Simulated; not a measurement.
**ClGeH5Si (built from SMILES [SiH3][GeH2][Cl]): search for a transition state**

Is there a first-order saddle for this extrusion of a silylene or germylene, which should form Si1–Cl3 and break Si1–Ge2, Ge2–Cl3, and which two structures does it connect?

Computed with an electronic-structure code, Gaussian basis. Level: PBE0-D4, def2-SVP first, then def2-TZVP.

114 further runs of the same task are left out: 114 set aside as unsound or not needed.

### Step 1. Where the work starts

The guess: 8 atoms, charge 0, spin multiplicity 1.

Atoms are counted from 1 here; the program's logs count them from 0.

Bond lengths: Si1–Ge2 2.502 Å, Si1–Cl3 2.404 Å, Si1–H6 1.453 Å, Si1–H7 1.477 Å, Si1–H8 1.468 Å, Ge2–Cl3 2.329 Å, Ge2–H4 1.567 Å, Ge2–H5 1.565 Å. Angles: Ge2–Si1–Cl3 56.6°, Ge2–Si1–H6 97.9°, Ge2–Si1–H7 95.2°, Ge2–Si1–H8 132.9°, Cl3–Si1–H6 94.2°, Cl3–Si1–H7 144.4°, Cl3–Si1–H8 86.0°, H6–Si1–H7 112.5°, H6–Si1–H8 113.9°, H7–Si1–H8 102.9°, Si1–Ge2–Cl3 59.6°, Si1–Ge2–H4 132.8°, Si1–Ge2–H5 121.7°, Cl3–Ge2–H4 93.6°, Cl3–Ge2–H5 92.8°, H4–Ge2–H5 95.5°, Si1–Cl3–Ge2 63.8°.

As a file:

```
Si   -0.1340    0.1181    1.1956
Ge   -0.0048    0.4680   -1.2782
Cl    0.3293   -1.6489   -0.3675
H    -0.8588   -0.0731   -2.4758
H     1.3606    0.4403   -2.0422
H    -1.5523   -0.1853    1.2809
H     0.1669    1.5211    1.5458
H     0.6931   -0.6403    2.1414
```

Distances that are to change: Si1–Cl3 2.40 Å, Si1–Ge2 2.50 Å, Ge2–Cl3 2.33 Å.

### Step 2. Constrained relaxation of the guess

hold/in.yaml reads:

```yaml
crystal:
  periodic: [false, false, false]
  atoms:
    - {symbol: Si, position_ang: [-0.134000, 0.118100, 1.195600]}
    - {symbol: Ge, position_ang: [-0.004800, 0.468000, -1.278200]}
    - {symbol: Cl, position_ang: [0.329300, -1.648900, -0.367500]}
    - {symbol: H, position_ang: [-0.858800, -0.073100, -2.475800]}
    - {symbol: H, position_ang: [1.360600, 0.440300, -2.042200]}
    - {symbol: H, position_ang: [-1.552300, -0.185300, 1.280900]}
    - {symbol: H, position_ang: [0.166900, 1.521100, 1.545800]}
    - {symbol: H, position_ang: [0.693100, -0.640300, 2.141400]}
basis:
  gaussian: {orbitals: def2-SVP}
hamiltonian: {xc: pbe0, dispersion: d4}
relax: {f_tol: 0.04, max_steps: 150, escape_saddle: false, constraints: [{distance: [0, 2]}, {distance: [0, 1]}, {distance: [1, 2]}]}
```

Started as:

```
> dft run in.yaml --threads 4 --pin off --events-out ev --progress --plain --max-ram 9574MiB
```

The runs that follow: A starting Hessian; Saddle search in the small basis; Saddle search in triple zeta; Vibrations at the point found; Relaxing after a step of 0.30 Å one way along the mode; Relaxing after a step of 0.30 Å the other way along the mode.

Before running it: what results should come out? Wanted: imaginary mode; barrier from the start side; barrier from the end side; energy of the step; pairs that change; zero-point energy at the saddle.

The runs gave:

| quantity | value |
| --- | --- |
| imaginary mode | 223i cm⁻¹ |
| barrier from the start side | 157.8 kJ/mol |
| barrier from the end side | 25.1 kJ/mol |
| energy of the step | +132.7 kJ/mol |
| pairs that change | Si1–Cl3 formed, Si1–Ge2 broken, Ge2–Cl3 loosened |
| zero-point energy at the saddle | 1.103 eV |

**Reading.** One imaginary mode, 223i cm⁻¹, makes this a first-order saddle. The two relaxations end on the structures that were planned. A bond meant to break is only loosened at the end: the products stay bound as an adduct. At PBE0-D4/def2-TZVP the electronic barrier is 157.8 kJ/mol, about 64 kT at 298 K, and the step runs 132.7 kJ/mol uphill. A step off the saddle overshot and began above it in energy, so the link to its end is likely but not proven. The ends are the nearest minima, not always the lowest complexes.

Time and hardware: 122 of the runs behind this (inputs of 3 to 8 atoms) needed 0.1 to 54 s of wall time each (median 1.6 s), on 4 threads of Arm Neoverse V2. Among them: PBE0-D4/def2-SVP (5 runs, 8 atoms), 0.75 to 32 s each; PBE0-D4/def2-TZVP relaxation (2 runs, 3 to 5 atoms), 1 to 2 s each; PBE0-D4/def2-TZVP (2 runs, 8 atoms), 14 to 17 s each; PBE0-D4/def2-TZVP vibrational analysis (5 runs, 3 to 8 atoms), 1.1 to 54 s each. The times give a sense of scale, and aren't a controlled comparison. The hosts were shared, and the program was a development build.
